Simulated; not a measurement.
**CH4Si: interaction energy of a dimer with the counterpoise correction, by script**

How strongly do two molecules of CH4Si bind, and how much of that is basis error? Wanted for CH4Si: the interaction energy of a dimer with the counterpoise correction.

Program: the Python package of the program. Level of theory: PBE/cc-pVDZ. These are calculated values, not measurements.

### Step 1. The structure

Bond lengths: C1–Si2 1.748 Å, C1–H3 1.077 Å, C1–H4 1.077 Å, Si2–H5 1.458 Å, Si2–H6 1.458 Å. Angles: C1–Si2–H5 124.5°, C1–Si2–H6 124.6°, H5–Si2–H6 110.9°, Si2–C1–H3 122.4°, Si2–C1–H4 122.5°, H3–C1–H4 115.0°.

No structure file is read: the coordinates are typed or built in the script.

### Step 2. Script

Input file ch4si_dimer.py:

```python
from dataclasses import dataclass

import dft as az


@dataclass
class Settings:
    basis: str = "cc-pVDZ"
    functional: str = "PBE"


cfg = Settings()

FIRST = [
    ("C", (-0.7387, -0.5472, -0.2651)),
    ("Si", (0.6113, 0.4518, 0.2183)),
    ("H", (-1.4085, -0.9966, 0.4481)),
    ("H", (-0.9629, -0.7582, -1.2967)),
    ("H", (0.953, 0.766, 1.6007)),
    ("H", (1.5459, 1.0842, -0.7053)),
]
SECOND = [
    ("C", (0.366, 0.4287, 3.7365)),
    ("Si", (0.8096, -1.2581, 3.6284)),
    ("H", (1.0197, 1.1712, 4.1618)),
    ("H", (-0.5794, 0.8028, 3.3827)),
    ("H", (2.0772, -1.8102, 4.0922)),
    ("H", (-0.0362, -2.302, 3.0614)),
]

def energy(atoms, ghosts=()):
    molecule = az.Crystal.molecule()
    for symbol, xyz in atoms:
        molecule = molecule.atom(symbol, xyz)
    calc = (
        molecule.calculation()
        .basis(gaussian=cfg.basis)
        .functional(cfg.functional)
    )
    deck = calc.input()
    if ghosts:
        deck = deck.set(az.key.basis.gaussian.ghost_atoms, [{"symbol": s, "position_ang": list(xyz)} for s, xyz in ghosts])
    return az.Session.from_dict(deck).plan().execute().report["free_energy_ev"]

both = energy(FIRST + SECOND)
alone = energy(FIRST) + energy(SECOND)
ghosted = energy(FIRST, SECOND) + energy(SECOND, FIRST)
print(f"dimer {both:.6f} eV")
print(f"interaction, uncorrected   {96.485332 * (both - alone):8.3f} kJ/mol")
print(f"interaction, counterpoise  {96.485332 * (both - ghosted):8.3f} kJ/mol")
print(f"basis-set superposition    {96.485332 * (alone - ghosted):8.3f} kJ/mol")
```

### Step 3. The input behind the calls

The package turns the script's settings into the engine's input (first run):

```yaml
crystal:
  periodic: [false, false, false]
  atoms:
    - { symbol: C, position_ang: [-0.7387, -0.5472, -0.2651] }
    - { symbol: Si, position_ang: [0.6113, 0.4518, 0.2183] }
    - { symbol: H, position_ang: [-1.4085, -0.9966, 0.4481] }
    - { symbol: H, position_ang: [-0.9629, -0.7582, -1.2967] }
    - { symbol: H, position_ang: [0.953, 0.766, 1.6007] }
    - { symbol: H, position_ang: [1.5459, 1.0842, -0.7053] }
    - { symbol: C, position_ang: [0.366, 0.4287, 3.7365] }
    - { symbol: Si, position_ang: [0.8096, -1.2581, 3.6284] }
    - { symbol: H, position_ang: [1.0197, 1.1712, 4.1618] }
    - { symbol: H, position_ang: [-0.5794, 0.8028, 3.3827] }
    - { symbol: H, position_ang: [2.0772, -1.8102, 4.0922] }
    - { symbol: H, position_ang: [-0.0362, -2.302, 3.0614] }
basis:
  gaussian:
    orbitals: cc-pVDZ
hamiltonian:
  xc: pbe
```

### Step 4. The run

On the command line:

```console
> python ch4si_dimer.py
```

The log of the run:

```text
dimer -17944.034974 eV
interaction, uncorrected     23.398 kJ/mol
interaction, counterpoise    25.650 kJ/mol
basis-set superposition       2.253 kJ/mol
```

It took 7.9 s on 1 thread of Arm Neoverse V2, shared host; peak memory 0.2 GiB.

### Step 5. Inputs of later runs

The engine's inputs for some of the other runs:

Run 2, against run 1:

```diff
@@ -10,6 +9,0 @@
-    - { symbol: C, position_ang: [0.366, 0.4287, 3.7365] }
-    - { symbol: Si, position_ang: [0.8096, -1.2581, 3.6284] }
-    - { symbol: H, position_ang: [1.0197, 1.1712, 4.1618] }
-    - { symbol: H, position_ang: [-0.5794, 0.8028, 3.3827] }
-    - { symbol: H, position_ang: [2.0772, -1.8102, 4.0922] }
-    - { symbol: H, position_ang: [-0.0362, -2.302, 3.0614] }
```

Run 3, against run 1:

```diff
@@ -4,6 +3,0 @@
-    - { symbol: C, position_ang: [-0.7387, -0.5472, -0.2651] }
-    - { symbol: Si, position_ang: [0.6113, 0.4518, 0.2183] }
-    - { symbol: H, position_ang: [-1.4085, -0.9966, 0.4481] }
-    - { symbol: H, position_ang: [-0.9629, -0.7582, -1.2967] }
-    - { symbol: H, position_ang: [0.953, 0.766, 1.6007] }
-    - { symbol: H, position_ang: [1.5459, 1.0842, -0.7053] }
```

Run 5, against run 1:

```diff
@@ -4,6 +3,0 @@
-    - { symbol: C, position_ang: [-0.7387, -0.5472, -0.2651] }
-    - { symbol: Si, position_ang: [0.6113, 0.4518, 0.2183] }
-    - { symbol: H, position_ang: [-1.4085, -0.9966, 0.4481] }
-    - { symbol: H, position_ang: [-0.9629, -0.7582, -1.2967] }
-    - { symbol: H, position_ang: [0.953, 0.766, 1.6007] }
-    - { symbol: H, position_ang: [1.5459, 1.0842, -0.7053] }
@@ -18,0 +13,7 @@
+    ghost_atoms:
+      - { symbol: C, position_ang: [-0.7387, -0.5472, -0.2651] }
+      - { symbol: Si, position_ang: [0.6113, 0.4518, 0.2183] }
+      - { symbol: H, position_ang: [-1.4085, -0.9966, 0.4481] }
+      - { symbol: H, position_ang: [-0.9629, -0.7582, -1.2967] }
+      - { symbol: H, position_ang: [0.953, 0.766, 1.6007] }
+      - { symbol: H, position_ang: [1.5459, 1.0842, -0.7053] }
```

### Step 6. Run by run

From the records of these 5 runs:

```tsv
run	system	ghost atoms	energy (eV)	SCF cycles	CPU time (s)
1	C2H8Si2	not set	-17944.0350	17	2.4
2	CH4Si	not set	-8972.1386	15	0.54
3	CH4Si	not set	-8972.1389	15	0.55
4	CH4Si	a list of 6	-8972.1456	17	2
5	CH4Si	a list of 6	-8972.1552	17	2
```

Totals carry meaning only in balanced differences at one level of theory.

### Step 7. Summary of results

| quantity | value |
| --- | --- |
| interaction energy, uncorrected | 23.398 kJ/mol |
| interaction energy, counterpoise | 25.650 kJ/mol |
| runs compared | 5 |

**Reading.** The pair is unbound at this geometry and level. Uncorrected it is 23.398 kJ/mol, with the counterpoise correction 25.650 kJ/mol; the difference, 2.25 kJ/mol, is the superposition error. The pose is repulsive. Reading the output:
- The dimer is a generated trial pose of unrelaxed monomers, not a minimum, so the figure is no binding energy, and the basis set is small.
- This level lacks the dispersion part of the attraction (electrostatics and induction are there), which can decide the sign where the interaction is weak.
